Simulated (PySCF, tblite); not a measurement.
# C₄H₆F₂SeSi: geometry, infrared bands and NMR shifts

What infrared bands and NMR shifts should C₄H₆F₂SeSi (`F[C@@H]1[SiH2][C@@]12C[Se][C@H]2F`) show?

The runs use tblite 0.8.0 and PySCF 2.14.0, with density-fitted response routines of our own; the level of theory stands in each step. All values are computed, except where a source is named. Atoms are numbered from 0 throughout.

## (1) The starting structure

14 atoms, charge 0, multiplicity 1; geometry from: force field or distance geometry start.

Bonds of the start (Å): F0–C1 1.40, C1–Si2 1.86, Si2–C3 1.84, C3–C4 1.46, C4–Se5 1.96, Se5–C6 1.96, C6–F7 1.39, C3–C1 1.47, C6–C3 1.48, C1–H8 1.09, Si2–H9 1.47, Si2–H10 1.46, C4–H11 1.10, C4–H12 1.11, C6–H13 1.10.

## (2) Relaxing the molecule with GFN2-xTB

Job settings and geometry (Å):

```
{"job": {"kind": "relax", "xc": "GFN2-xTB", "basis": "xTB"}, "charge": 0, "multiplicity": 1}
F     -0.326300     0.954400     2.209100
C     -0.671400     1.028300     0.849500
Si    -1.619300    -0.469100     0.269700
C      0.108400     0.118700     0.003400
C      0.532900     0.344800    -1.377000
Se     1.189000    -1.497100    -1.343400
C      1.287700    -0.673400     0.427900
F      2.438000     0.091500     0.595500
H     -1.020100     2.011900     0.524500
H     -2.466400    -0.356200    -0.929100
H     -1.721200    -1.656500     1.110900
H      1.388600     1.010500    -1.559200
H     -0.315500     0.462200    -2.076500
H      1.194900    -1.370600     1.272700
```

The run is started by

```
$ OMP_NUM_THREADS=1 python probes_run.py task.json out
```

One launch serves the whole session: the jobs run in the order shown.

What it wrote:

```text
step      E/eV     max force
  0    -704.41625    2.428
  1    -704.63370    1.341
  2    -704.72000    0.896
  3    -704.80994    0.690
  4    -704.85367    0.694
  5    -704.88074    0.535
  6    -704.90138    0.381
  7    -704.91579    0.294
  8    -704.92761    0.252
  9    -704.94080    0.356
 10    -704.96104    0.432
 11    -704.98943    0.593
 12    -705.01732    0.532
 13    -705.03949    0.349
 14    -705.05774    0.380
 15    -705.07061    0.410
 16    -705.08583    0.325
 17    -705.10126    0.305
 18    -705.11503    0.229
 19    -705.12323    0.253
 20    -705.12817    0.198
 21    -705.13229    0.158
 22    -705.13538    0.117
 23    -705.13745    0.100
 24    -705.13892    0.125
 25    -705.14012    0.112
 26    -705.14150    0.096
 27    -705.14282    0.118
 28    -705.14433    0.109
 29    -705.14582    0.108
 30    -705.14746    0.096
 31    -705.14913    0.114
 32    -705.15044    0.077
 33    -705.15125    0.070
 34    -705.15184    0.065
 35    -705.15242    0.076
 36    -705.15298    0.070
 37    -705.15344    0.042
 38    -705.15378    0.045
 39    -705.15405    0.051
 40    -705.15426    0.039
 41    -705.15444    0.027
 42    -705.15457    0.031
 43    -705.15468    0.028
 44    -705.15477    0.025
 45    -705.15482    0.016
 46    -705.15484    0.012
 47    -705.15486    0.011
 48    -705.15487    0.009
```

Hardware: 1 thread of Intel Xeon Platinum 8488C, shared host.

The steps of the relaxation: (not every step is listed)

```csv
step,energy from step 0 (eV),largest force (eV/Å)
0,0.0000,2.4281
1,-0.2174,1.3408
2,-0.3038,0.8955
3,-0.3937,0.6897
4,-0.4374,0.6945
5,-0.4645,0.5346
6,-0.4851,0.3811
7,-0.4995,0.2940
8,-0.5114,0.2519
11,-0.5732,0.5927
14,-0.6415,0.3805
17,-0.6850,0.3048
20,-0.7119,0.1977
23,-0.7212,0.1002
26,-0.7252,0.0960
29,-0.7296,0.1078
32,-0.7342,0.0766
35,-0.7362,0.0759
38,-0.7375,0.0450
41,-0.7382,0.0271
43,-0.7384,0.0278
44,-0.7385,0.0253
45,-0.7386,0.0156
46,-0.7386,0.0119
47,-0.7386,0.0106
48,-0.7386,0.0093
```

Close pairs (by a distance rule), those that changed most:

```csv
bond,before (Å),after (Å),change (Å)
C1–C3,1.467,1.535,+0.068
C3–C4,1.462,1.517,+0.055
Si2–C3,1.844,1.898,+0.054
Se5–C6,1.956,1.996,+0.040
F0–C1,1.405,1.368,-0.037
C1–Si2,1.865,1.901,+0.036
C6–F7,1.392,1.360,-0.032
C4–Se5,1.956,1.987,+0.032
```

The end geometry stands in the next job.

## (3) Harmonic vibrations with GFN2-xTB

Job settings and geometry (Å):

```
{"job": {"kind": "ir", "xc": "GFN2-xTB", "basis": "xTB"}, "charge": 0, "multiplicity": 1}
F     -0.169794     1.133510     2.078803
C     -0.642549     1.000966     0.802200
Si    -1.718251    -0.504680     0.368672
C      0.064603    -0.034248    -0.082838
C      0.526971     0.335209    -1.479322
Se     1.907158    -1.094857    -1.467046
C      1.273869    -0.801220     0.402736
F      2.173377    -0.044202     1.085549
H     -0.767611     1.991335     0.370943
H     -2.699790    -0.309865    -0.678580
H     -1.861319    -1.508588     1.400110
H      1.011392     1.312404    -1.533529
H     -0.205910     0.233650    -2.278238
H      1.107175    -1.709887     0.988375
```

What it wrote:

```text
mode    cm-1     km/mol
  1      56.5      1.35
  2     105.4      1.03
  3     149.8      0.43
  4     217.4      2.98
  5     234.9      7.57
  6     258.1      7.11
  7     298.2      3.01
  8     358.6      9.68
  9     427.1      1.23
 10     480.7     66.91
 11     516.6     17.46
 12     522.7    132.48
 13     578.1     11.75
 14     651.1      7.72
 15     678.1     33.28
 16     702.3    100.90
 17     728.7     21.30
 18     826.8     63.96
 19     852.6      2.05
 20     969.6     22.05
 21     996.8    133.55
 22    1039.2     42.98
 23    1053.4     15.03
 24    1105.8     42.70
 25    1122.8     25.08
 26    1164.2     27.01
 27    1214.4     47.85
 28    1272.0     33.04
 29    1287.5     27.05
 30    1428.4      2.66
 31    2395.2    111.53
 32    2426.1    312.17
 33    2922.5     25.90
 34    2945.5     14.54
 35    2980.5      9.20
 36    2982.4     34.32
```

The strongest bands and the atoms that carry them (share of the mass-weighted mode):

```csv
cm⁻¹,km/mol,atoms
481,66.9,"H9 39 %, H10 33 %, Si2 16 %"
523,132.5,"H10 46 %, H9 42 %"
702,100.9,"H9 26 %, H10 24 %, C6 11 %, C4 10 %"
827,64.0,"C1 28 %, C6 25 %, C4 15 %"
997,133.6,"C6 52 %, F7 29 %, H13 10 %"
1214,47.9,"C3 38 %, H8 34 %, H13 12 %"
2395,111.5,"H9 81 %, H10 16 %"
2426,312.2,"H10 80 %, H9 15 %"
```

## (4) Shielding tensors: PBE0/pcSseg-1

The job, as its differences from that of step 3:

```diff
@@ -1,2 +1,2 @@
-{"job": {"kind": "ir", "xc": "GFN2-xTB", "basis": "xTB"}, "charge": 0, "multiplicity": 1}
+{"job": {"kind": "nmr", "xc": "PBE0", "basis": "pcSseg-1"}, "charge": 0, "multiplicity": 1}
 F     -0.169794     1.133510     2.078803
```

Method: GIAO PBE0/pcSseg-1 NMR shielding, non-relativistic, gas phase.

What it wrote:

```text
coarse grid: 59896 points
cycle   1  E = -3045.5162480356  dE =  1.145e-01  |g| = 8.936e-01  |ddm| = 3.758e+00
cycle   2  E = -3045.4542005868  dE =  6.205e-02  |g| = 9.907e-01  |ddm| = 1.227e+00
cycle   3  E = -3045.5897853418  dE = -1.356e-01  |g| = 2.070e-01  |ddm| = 8.737e-01
cycle   4  E = -3045.5957554483  dE = -5.970e-03  |g| = 4.354e-02  |ddm| = 1.614e-01
cycle   5  E = -3045.5959835625  dE = -2.281e-04  |g| = 1.673e-02  |ddm| = 5.148e-02
cycle   6  E = -3045.5960485547  dE = -6.499e-05  |g| = 3.737e-03  |ddm| = 2.099e-02
cycle   7  E = -3045.5960517292  dE = -3.174e-06  |g| = 1.759e-03  |ddm| = 5.838e-03
final grid: 125272 points
cycle   8  E = -3045.5960886117  dE =  1.113e-06  |g| = 2.788e-03  |ddm| = 4.621e-03
cycle   9  E = -3045.5960850711  dE =  3.541e-06  |g| = 4.682e-03  |ddm| = 7.670e-03
cycle  10  E = -3045.5960904371  dE = -5.366e-06  |g| = 3.384e-04  |ddm| = 5.078e-03
cycle  11  E = -3045.5960904638  dE = -2.674e-08  |g| = 2.493e-05  |ddm| = 3.417e-04
cycle  12  E = -3045.5960904639  dE = -1.173e-10  |g| = 7.371e-06  |ddm| = 3.207e-05
converged SCF energy = -3045.5960904639

GIAO shielding tensors (ppm)
atom      isotropic    diamagn.    paramagn.     s11        s22        s33       span
  0 F      429.254     470.875     -41.621    397.479    422.698    467.585     70.106
  1 C       99.131     243.547    -144.416     47.593     79.673    170.127    122.534
  2 Si     466.708     880.879    -414.171    365.182    412.454    622.488    257.306
  3 C      153.485     254.117    -100.632    111.507    152.090    196.858     85.351
  4 C      153.931     243.755     -89.824    131.632    148.255    181.907     50.275
  5 Se    1280.108    2999.328   -1719.221    433.202   1312.688   2094.434   1661.232
  6 C       78.935     236.176    -157.242     31.353     73.115    132.335    100.982
  7 F      340.974     472.076    -131.101    313.210    320.031    389.681     76.471
  8 H       26.666      29.461      -2.796     23.207     27.488     29.302      6.095
  9 H       28.780      29.610      -0.830     24.045     26.210     36.086     12.041
 10 H       28.333      29.600      -1.267     23.696     26.620     34.682     10.986
 11 H       27.376      28.865      -1.488     23.733     25.942     32.454      8.721
 12 H       29.143      29.101       0.042     25.423     26.650     35.355      9.932
 13 H       25.290      28.294      -3.004     21.076     26.667     28.127      7.051
```

It took 42 s on 1 thread of Intel Xeon Platinum 8488C, shared host; peak memory 1 GiB.

Shifts follow as δ = σ(reference) − σ, with reference shieldings (ppm) from runs at the same level and on the same kind of geometry: ¹H TMS 31.72, ¹³C TMS 186.9, ²⁹Si TMS 349.2, ¹⁹F CFCl3 170.9, ⁷⁷Se Me2Se 1758. The references are single molecules in the gas phase, so shifts against H2O, NH3, PH3, H3PO4 or CFCl3 are not on the usual liquid scales and can be off by tens of ppm.

```csv
atoms,environment,σ (ppm),δ (ppm)
C6,sp3 CH bonded to F and Se,78.9,108.0
C1,three-membered-ring carbon bearing a halogen,99.1,87.8
C3,three-membered-ring carbon,153.5,33.4
C4,sp3 CH2 bonded to Se,153.9,33.0
H13,hydrogen on an sp3 CH bonded to F and Se,25.29,6.43
H8,hydrogen on a three-membered-ring carbon bearing a halogen,26.67,5.05
H11,hydrogen on an sp3 CH2 bonded to Se,27.38,4.34
H10,"hydrogen on a silicon bonded to 2 C, in a 3-membered ring",28.33,3.38
H9,"hydrogen on a silicon bonded to 2 C, in a 3-membered ring",28.78,2.94
H12,hydrogen on an sp3 CH2 bonded to Se,29.14,2.57
F7,fluorine on an sp3 carbon,341.0,-170.0
F0,fluorine on an sp3 carbon,429.3,-258.3
Si2,"silicon bonded to 2 C, 2 H, in a 3-membered ring",466.7,-117.6
Se5,"selenium bonded to 2 C, in a 4-membered ring",1280,478
```

The run also stored atomic charges by several schemes (e):

```csv
atoms,Mulliken,IAO,Hirshfeld,ESP fit
F0,-0.30,-0.30,-0.11,-0.16
C1,0.12,-0.06,-0.03,0.01
Si2,0.53,0.62,0.31,0.01
C3,-0.60,-0.25,-0.10,-0.33
C4,-0.09,-0.34,-0.09,-0.11
Se5,-0.10,0.10,0.01,-0.13
C6,0.27,0.09,0.04,0.20
F7,-0.29,-0.30,-0.11,-0.17
```

Mayer bond orders: F0–C1 0.90, C1–Si2 0.92, Si2–C3 0.85, C3–C4 0.95, C4–Se5 1.01, Se5–C6 1.03, C6–F7 0.92, C3–C1 0.81, C6–C3 0.92.

Ring of atoms C1, Si2, C3: NICS(0) -24.0, NICS(1) -7.9, NICS(1)zz -13.2 ppm (means of both faces; NICS(1) differs between them: -10.0 and -5.8).

The two faces differ (NICS(1)zz -17.0 and -9.4 ppm).

In rings of three or four atoms NICS is ruled by the nearby σ bonds, so it says little on aromaticity.

Ring of atoms C3, C4, Se5, C6: NICS(0) -0.9, NICS(1) 0.7, NICS(1)zz 8.3 ppm (means of both faces; NICS(1) differs between them: -0.6 and 2.1).

## (5) Results

| quantity | value |
| --- | --- |
| strongest single infrared mode (GFN2-xTB) | 2426 cm⁻¹, 312 km/mol |
| zero-point energy (GFN2-xTB) | 54.3 kcal/mol |
| ¹³C shifts against TMS (PBE0/pcSseg-1) | 108.0, 87.8, 33.4, 33.0 ppm |
| ¹H shifts against TMS (PBE0/pcSseg-1) | 6.43, 5.05, 4.34, 3.38, 2.94, 2.57 ppm |
| ¹⁹F shifts against CFCl3 (PBE0/pcSseg-1) | -170.0, -258.3 ppm |
| ²⁹Si shifts against TMS (PBE0/pcSseg-1) | -117.6 ppm |
| ⁷⁷Se shifts against Me2Se (PBE0/pcSseg-1) | 478 ppm |

Relaxing lowered the energy by 0.739 eV in 48 steps; the close pair that moved most is C1–C3, from 1.467 to 1.535 Å. No mode is imaginary among the 36: a minimum at this level. The strongest single mode, at 2426 cm⁻¹, moves mainly H10. Unscaled tight-binding wavenumbers are off by several per cent, some by more. Its intensities can rank the bands wrongly. The most deshielded carbon is C6 (sp3 CH bonded to F and Se), at 108.0 ppm: deshielded by the electronegative neighbour. The most deshielded hydrogen is H13 (hydrogen on an sp3 CH bonded to F and Se), at 6.43 ppm: its carbon carries F, an electronegative neighbour. At PBE0/pcSseg-1: The largest span, 1661 ppm, is at Se5, where the paramagnetic term is -1719 ppm. Spin-orbit coupling is left out, which matters for shieldings and couplings at and beside the heavy atoms.
